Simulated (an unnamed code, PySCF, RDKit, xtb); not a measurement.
# C2H7ClGe: a search for the lowest isomer, part 2 of 2

Only the formula C2H7ClGe is given. Aim: find the structure of lowest free energy at 298.15 K, then its properties.

xtb, the unnamed code and PySCF; isolated molecules. Earlier steps stand in the parts before.

## 12. Putting it together

Energies in kcal/mol from c556a; G adds the thermal terms to the CCSD(T)/def2-SVP + MP2/def2-TZVPP - MP2/def2-SVP energy. The columns left of the relaxed level are at the tight-binding geometries.

```
label                 SMILES     spin  GFN2-xTB  HF/STO-3G  r2SCAN-D4/def2-SVP  PBE0-D3(BJ)/def2-SVP  HF/def2-SVP  MP2/def2-SVP  CCSD(T)/def2-SVP + MP2/def2-TZVPP - MP2/def2-SVP     G  share at equilibrium     T1
c556a  [CH3][GeH]([CH3])[Cl]  singlet       0.0        0.0                 0.0                   0.0          0.0           0.0                                               0.0   0.0               100.0 %  0.008
c023a       C[CH2][GeH2][Cl]  singlet      -0.4       11.1                10.0                   9.1          9.1           8.9                                              11.6  11.5               < 0.1 %  0.008
c910a     [CH3][GeH2][CH2]Cl  singlet      37.4       41.9                38.7                  38.7         41.7          39.3                                              38.6  37.1               < 0.1 %  0.009
```

Lowest found: c556a, `[CH3][GeH]([CH3])[Cl]`, a singlet of point group Cs. Bond lengths: C1–Ge4 1.942 Å, C2–Ge4 1.942 Å, Cl3–Ge4 2.181 Å, C1–H5 1.099 Å, C1–H6 1.099 Å, C1–H7 1.101 Å, Ge4–H8 1.541 Å, C2–H9 1.099 Å, C2–H10 1.099 Å, C2–H11 1.101 Å. Some angles: C1–Ge4–C2 112.7°, C1–Ge4–Cl3 106.9°, C2–Ge4–Cl3 106.9°, C1–Ge4–H8 112.0°, C2–Ge4–H8 112.0°, Cl3–Ge4–H8 105.9°, Ge4–C1–H5 109.9°, Ge4–C1–H6 110.4°, Ge4–C1–H7 110.1°, Ge4–C2–H9 109.9°.

```xyz
11

C     0.6769    1.8300   -0.5497
C     2.0648   -1.0117    0.1227
Cl   -0.5876   -0.9375   -1.8628
Ge    0.3998   -0.0463   -0.1344
H     1.3204    1.9252   -1.4360
H    -0.2832    2.3226   -0.7568
H     1.1615    2.3381    0.2980
H    -0.5675   -0.2387    1.0491
H     2.7025   -0.8996   -0.7657
H     1.8671   -2.0808    0.2821
H     2.6013   -0.6151    0.9981
```

## 13. Density, orbitals and dipole (PBE0/def2-TZVPD)

File input.yaml:

```yaml
crystal:
  periodic: [false, false, false]
  atoms:
    - {symbol: C, position_ang: [0.676943, 1.830024, -0.549691]}
    - {symbol: C, position_ang: [2.064751, -1.011704, 0.122717]}
    - {symbol: Cl, position_ang: [-0.587592, -0.937450, -1.862806]}
    - {symbol: Ge, position_ang: [0.399837, -0.046334, -0.134394]}
    - {symbol: H, position_ang: [1.320427, 1.925187, -1.435973]}
    - {symbol: H, position_ang: [-0.283247, 2.322612, -0.756762]}
    - {symbol: H, position_ang: [1.161472, 2.338062, 0.298007]}
    - {symbol: H, position_ang: [-0.567460, -0.238729, 1.049071]}
    - {symbol: H, position_ang: [2.702511, -0.899579, -0.765717]}
    - {symbol: H, position_ang: [1.867110, -2.080827, 0.282089]}
    - {symbol: H, position_ang: [2.601270, -0.615149, 0.998136]}
basis:
  gaussian:
    orbitals: def2-TZVPD
hamiltonian:
  xc: {name: PBE0}
output:
  forces: true
  orbitals: {seedname: orbitals}
```

The run is started by

```sh
dft run input.yaml --threads 2 --pin off --max-ram 4350MiB --events-out events.jsonl --progress --plain --runs-dir runs
```

The program printed (excerpt; [...] marks lines left out):

```text
Warning: RAYON_NUM_THREADS=2 ignored (pool sized by the plan → 2); use --threads N
Functional definition: PBE0
  name "PBE0"
[...]
1439 factors; their error is unknown
[...]
mean field -71218.17660774 eV, -2617.2197169207 hartree, gradient 1.4e-5 eV, S^2 0.000000; 0 other end points of the search recorded, 0 dependent functions left out
[...]
reference -71218.17665648 eV, -2617.2197187115 hartree; 34, 34 occupied and 203, 203 virtual orbitals, 1439 factors
[...]
Atom 6 at     1.161472     2.338062     0.298007 Å, force    -0.124183    -0.133061    -0.212360 eV/Å
Atom 7 at    -0.567460    -0.238729     1.049071 Å, force    -0.015541    -0.014392    -0.028345 eV/Å
Atom 8 at     2.702511    -0.899579    -0.765717 Å, force    -0.160828    -0.028539     0.234003 eV/Å
Atom 9 at     1.867110    -2.080827     0.282089 Å, force     0.054423     0.281538    -0.035608 eV/Å
Atom 10 at     2.601270    -0.615149     0.998136 Å, force    -0.140664    -0.098132    -0.220984 eV/Å
Dipole moment:     0.360316     0.260594     0.357794 e Å
```

Wall time 8.1 s (2 threads of Arm Neoverse V2, shared host); peak memory 0.74 GiB.

## 14. Frequencies after a tight-binding relaxation (GFN2-xTB)

File start.xyz:

```xyz
11
c556a
C      0.676943     1.830024    -0.549691
C      2.064751    -1.011704     0.122717
Cl    -0.587592    -0.937450    -1.862806
Ge     0.399837    -0.046334    -0.134394
H      1.320427     1.925187    -1.435973
H     -0.283247     2.322612    -0.756762
H      1.161472     2.338062     0.298007
H     -0.567460    -0.238729     1.049071
H      2.702511    -0.899579    -0.765717
H      1.867110    -2.080827     0.282089
H      2.601270    -0.615149     0.998136
```

The run is started by

```sh
xtb start.xyz --gfn 2 --ohess tight
```

The program printed (excerpt; [...] marks lines left out):

```text
[...]
         ::                     SUMMARY                     ::
         :::::::::::::::::::::::::::::::::::::::::::::::::::::
         :: total energy             -14.365325591846 Eh    ::
         :: gradient norm              0.000146554483 Eh/a0 ::
         :: HOMO-LUMO gap              7.700493681267 eV    ::
         ::.................................................::
         :: SCC energy               -14.489904501923 Eh    ::
         :: -> isotropic ES            0.001754471556 Eh    ::
         :: -> anisotropic ES          0.002442561952 Eh    ::
         :: -> anisotropic XC          0.005793377849 Eh    ::
         :: -> dispersion             -0.006208992208 Eh    ::
         :: repulsion energy           0.124578910077 Eh    ::
         :: add. restraining           0.000000000000 Eh    ::
         :: total charge               0.000000000000 e     ::
         :::::::::::::::::::::::::::::::::::::::::::::::::::::
[...]
          | TOTAL ENERGY              -14.365325591849 Eh   |
          | TOTAL ENTHALPY            -14.277150489325 Eh   |
          | TOTAL FREE ENERGY         -14.318082969071 Eh   |
          | GRADIENT NORM               0.000146470025 Eh/α |
[...]
```

## 15. Electronic excitations (TD-CAM-B3LYP/def2-SVPD)

An in-house driver calls PySCF's response routines at TD-CAM-B3LYP/def2-SVPD; it has no typed input.

The program printed:

```text
coarse grid: 41400 points
cycle   1  E = -2617.2610686598  dE = -5.606e-01  |g| = 5.319e-01  |ddm| = 3.737e+00
cycle   2  E = -2617.2682580456  dE = -7.189e-03  |g| = 5.501e-01  |ddm| = 1.169e+00
cycle   3  E = -2617.3141079518  dE = -4.585e-02  |g| = 2.629e-02  |ddm| = 5.750e-01
cycle   4  E = -2617.3142219124  dE = -1.140e-04  |g| = 1.360e-02  |ddm| = 6.220e-02
cycle   5  E = -2617.3142649294  dE = -4.302e-05  |g| = 1.484e-03  |ddm| = 1.913e-02
cycle   6  E = -2617.3142655906  dE = -6.612e-07  |g| = 7.550e-04  |ddm| = 3.557e-03
final grid: 84808 points
cycle   7  E = -2617.3141993174  dE = -6.903e-08  |g| = 7.013e-04  |ddm| = 3.035e-03
cycle   8  E = -2617.3141993301  dE = -1.265e-08  |g| = 6.740e-04  |ddm| = 1.688e-03
cycle   9  E = -2617.3141994512  dE = -1.211e-07  |g| = 2.626e-05  |ddm| = 8.140e-04
cycle  10  E = -2617.3141994513  dE = -1.769e-10  |g| = 6.822e-06  |ddm| = 4.147e-05
converged SCF energy = -2617.3141994513

Static polarisability (au): isotropic 69.822, principal 62.721 71.604 75.140

Singlet excitations
state   eV       nm        f      main configurations
  1   7.2695    170.6   0.01957   H->L+1 0.72, H->L 0.20
  2   7.2959    169.9   0.02711   H-1->L+1 0.76, H-1->L 0.18
  3   7.9512    155.9   0.09040   H->L 0.70, H->L+1 0.19
  4   8.0908    153.2   0.02124   H-1->L 0.67, H-1->L+1 0.14, H-1->L+3 0.10
  5   8.4952    145.9   0.01074   H->L+3 0.46, H-2->L+1 0.20, H-2->L 0.20
  6   8.5457    145.1   0.02074   H->L+2 0.86
  7   8.5520    145.0   0.06184   H-1->L+2 0.80
  8   8.5928    144.3   0.03662   H-1->L+3 0.53, H-3->L+1 0.16, H-3->L 0.15

Triplet excitations (Tamm-Dancoff, eV): 6.8002 6.8302 7.7554
```

The roots found:

```
excited state  energy (eV)  strength
            1        7.269    0.0196
            2        7.296    0.0271
            3        7.951    0.0904
            4        8.091    0.0212
            5        8.495    0.0107
            6        8.546    0.0207
            7        8.552    0.0618
            8        8.593    0.0366
```

## 16. NMR shieldings (GIAO PBE0/pcSseg-1)

An in-house driver calls PySCF's response routines at GIAO PBE0/pcSseg-1; it has no typed input.

The program printed:

```text
coarse grid: 41400 points
cycle   1  E = -2616.8324255061  dE = -6.249e-01  |g| = 9.570e-01  |ddm| = 2.889e+00
cycle   2  E = -2616.7914179196  dE =  4.101e-02  |g| = 1.039e+00  |ddm| = 1.156e+00
cycle   3  E = -2616.9230866884  dE = -1.317e-01  |g| = 7.467e-02  |ddm| = 7.148e-01
cycle   4  E = -2616.9239007831  dE = -8.141e-04  |g| = 1.819e-02  |ddm| = 7.657e-02
cycle   5  E = -2616.9239882854  dE = -8.750e-05  |g| = 3.834e-03  |ddm| = 2.091e-02
cycle   6  E = -2616.9239917572  dE = -3.472e-06  |g| = 1.330e-03  |ddm| = 4.497e-03
final grid: 84808 points
cycle   7  E = -2616.9239166073  dE =  6.115e-08  |g| = 1.470e-03  |ddm| = 2.990e-03
cycle   8  E = -2616.9239163853  dE =  2.220e-07  |g| = 1.743e-03  |ddm| = 2.895e-03
cycle   9  E = -2616.9239171605  dE = -7.752e-07  |g| = 1.123e-04  |ddm| = 1.546e-03
cycle  10  E = -2616.9239171630  dE = -2.484e-09  |g| = 4.464e-06  |ddm| = 9.066e-05
cycle  11  E = -2616.9239171630  dE = -4.547e-12  |g| = 2.337e-06  |ddm| = 6.651e-06
converged SCF energy = -2616.9239171630

GIAO shielding tensors (ppm)
atom      isotropic    diamagn.    paramagn.     s11        s22        s33       span
  0 C      180.695     252.581     -71.886    168.782    181.353    191.952     23.171
  1 C      180.694     252.405     -71.711    168.774    181.358    191.949     23.175
  2 Cl     979.866    1149.603    -169.738    938.937    973.508   1027.151     88.214
  3 Ge    1259.445    2756.724   -1497.279   1124.317   1289.334   1364.684    240.366
  4 H       30.599      29.148       1.451     26.093     28.293     37.412     11.319
  5 H       30.450      29.862       0.588     25.403     27.789     38.158     12.756
  6 H       30.972      29.675       1.297     25.861     27.611     39.445     13.584
  7 H       25.887      29.229      -3.342     19.402     21.054     37.204     17.802
  8 H       30.599      28.945       1.654     26.093     28.291     37.412     11.319
  9 H       30.451      29.314       1.137     25.401     27.795     38.156     12.756
 10 H       30.972      29.443       1.529     25.863     27.606     39.446     13.583
```

Isotropic shieldings, averaged over atoms that the bond graph makes equivalent (absolute, not shifts):

```
                   atoms  shielding (ppm)
                  C1, C2            180.7
                     Cl3            979.9
                     Ge4           1259.4
H5, H6, H7, H9, H10, H11            30.67
                      H8            25.89
```

## 17. The cation at the same geometry (PBE0/def2-TZVPD)

Edit input.yaml of step 13 so:

```diff
@@ -17,6 +17,7 @@
     orbitals: def2-TZVPD
+total_charge: 1
+magnetization:
+  spin_polarized: true
+  initial_magnetization: 1
 hamiltonian:
-  xc: {name: PBE0}
-output:
-  forces: true
-  orbitals: {seedname: orbitals}
+  xc: pbe0
```

The run is started by

```sh
dft run input.yaml --threads 2 --pin off --max-ram 4350MiB --events-out events.jsonl --progress --plain --runs-dir runs
```

The program printed (excerpt; [...] marks lines left out):

```text
Warning: RAYON_NUM_THREADS=2 ignored (pool sized by the plan → 2); use --threads N
[... 2 set-up lines as earlier in the session ...]
[...]
1439 factors; their error is unknown
[...]
mean field -71207.88062890 eV, -2616.8413466770 hartree, gradient 3.1e-6 eV, S^2 0.757795; 4 other end points of the search recorded, 0 dependent functions left out
reference -71207.88067044 eV, -2616.8413482038 hartree; 34, 33 occupied and 203, 204 virtual orbitals, 1439 factors
Total energy: -71207.88067044 eV, -2616.8413482038 hartree
```

Wall time 43 s (2 threads of Arm Neoverse V2, shared host); peak memory 1.3 GiB.

Difference from the parent: 10.30 eV.

## 18. The anion at the same geometry (PBE0/def2-TZVPD)

Edit input.yaml of step 17 so:

```diff
@@ -17,3 +17,5 @@
     orbitals: def2-TZVPD
-total_charge: 1
+scf:
+  lower_state_search: off
+total_charge: -1
 magnetization:
```

The run is started by

```sh
dft run input.yaml --threads 2 --pin off --max-ram 4350MiB --events-out events.jsonl --progress --plain --runs-dir runs
```

The program printed (excerpt; [...] marks lines left out):

```text
Warning: RAYON_NUM_THREADS=2 ignored (pool sized by the plan → 2); use --threads N
[... 2 set-up lines as earlier in the session ...]
[...]
1439 factors; their error is unknown
[...]
mean field -71217.07074602 eV, -2617.1790772521 hartree, gradient 7.6e-6 eV, S^2 0.750228; 0 other end points of the search recorded, 0 dependent functions left out
reference -71217.07078499 eV, -2617.1790786839 hartree; 35, 34 occupied and 202, 203 virtual orbitals, 1439 factors
Total energy: -71217.07078499 eV, -2617.1790786839 hartree
Checks for a lower state left out: stability, starts, cluster_reference, orbital_swaps, neighbouring_geometries, increment
```

It took 11 s on 2 threads of Arm Neoverse V2, shared host; peak memory 0.81 GiB.

Parent less the species with the added electron: -1.11 eV. The extra electron isn't bound at this geometry, so the number measures the basis, not the molecule.

## 19. The triplet at the same geometry (PBE0/def2-TZVPD)

File input.yaml:

```yaml
basis:
  gaussian:
    orbitals: def2-TZVPD
crystal:
  periodic: [false, false, false]
  atoms:
    - symbol: C
      position_ang: [0.676943, 1.830024, -0.549691]
    - symbol: C
      position_ang: [2.064751, -1.011704, 0.122717]
    - symbol: Cl
      position_ang: [-0.587592, -0.937450, -1.862806]
    - symbol: Ge
      position_ang: [0.399837, -0.046334, -0.134394]
    - symbol: H
      position_ang: [1.320427, 1.925187, -1.435973]
    - symbol: H
      position_ang: [-0.283247, 2.322612, -0.756762]
    - symbol: H
      position_ang: [1.161472, 2.338062, 0.298007]
    - symbol: H
      position_ang: [-0.567460, -0.238729, 1.049071]
    - symbol: H
      position_ang: [2.702511, -0.899579, -0.765717]
    - symbol: H
      position_ang: [1.867110, -2.080827, 0.282089]
    - symbol: H
      position_ang: [2.601270, -0.615149, 0.998136]
magnetization:
  spin_polarized: true
  initial_magnetization: 2
hamiltonian:
  xc: pbe0
```

The run is started by

```sh
dft run input.yaml --threads 2 --pin off --max-ram 4350MiB --events-out events.jsonl --progress --plain --runs-dir runs
```

The program printed (excerpt; [...] marks lines left out):

```text
Warning: RAYON_NUM_THREADS=2 ignored (pool sized by the plan → 2); use --threads N
[... 2 set-up lines as earlier in the session ...]
[...]
1439 factors; their error is unknown
[...]
mean field -71211.43611467 eV, -2616.9720083692 hartree, gradient 2.6e-6 eV, S^2 2.006338; 7 other end points of the search recorded, 0 dependent functions left out
reference -71211.43616480 eV, -2616.9720102113 hartree; 35, 33 occupied and 202, 204 virtual orbitals, 1439 factors
Total energy: -71211.43616480 eV, -2616.9720102113 hartree
```

Run time: 2.3 min. Hardware: 2 threads of Arm Neoverse V2, shared host; peak memory 1.4 GiB.

It lies 6.74 eV above the singlet.

## 20. Summary of results

This closing draws on all 2 parts.

```
                                                       quantity                                                                     value
                                         lowest structure found                                        [CH3][GeH]([CH3])[Cl], singlet, Cs
                                                  next finalist                      C[CH2][GeH2][Cl], singlet, 11.5 kcal/mol higher in G
                      share at equilibrium, among the finalists                                                                   100.0 %
                                                         funnel  12 starts, 12 minima at GFN2-xTB, 12 screening runs, 3 relaxed, 3 ranked
harmonic wavenumbers, lowest and highest (PBE0-D3(BJ)/def2-SVP)                                                         122 and 3191 cm⁻¹
                            rotational constants, same geometry                                             0.1566, 0.09177, 0.06779 cm⁻¹
                                dipole moment (PBE0/def2-TZVPD)                                                                    2.74 D
                                  HOMO energy (PBE0/def2-TZVPD)                                                                  -8.31 eV
                                  LUMO energy (PBE0/def2-TZVPD)                                                                   0.16 eV
                                HOMO–LUMO gap (PBE0/def2-TZVPD)                                                                   8.47 eV
                     lowest excitation (TD-CAM-B3LYP/def2-SVPD)                                                       7.27 eV (f = 0.020)
            lowest triplet excitation, same level, Tamm-Dancoff                                                                   6.80 eV
                                     vertical ionisation energy                                                                  10.30 eV
                                     vertical electron affinity                        -1.11 eV (unbound: the value depends on the basis)
                                  vertical triplet less singlet                                                                  +6.74 eV
```

In words: The search ends on `[CH3][GeH]([CH3])[Cl]`. Among the finalists first place is clear (11.5 kcal/mol); structures outside the list aren't covered. HF/STO-3G, r2SCAN-D4/def2-SVP, PBE0-D3(BJ)/def2-SVP, HF/def2-SVP and MP2/def2-SVP already put its bonding pattern lowest among the structures in one piece; GFN2-xTB favours the singlet C[CH2][GeH2][Cl]. Lowest found is not proven lowest: the search is finite, and each finalist counts with one conformer. Patterns outside the rules of the enumeration were met only by chance. The lowest isomer need not be the one that is made and kept in a bottle, which depends on barriers.
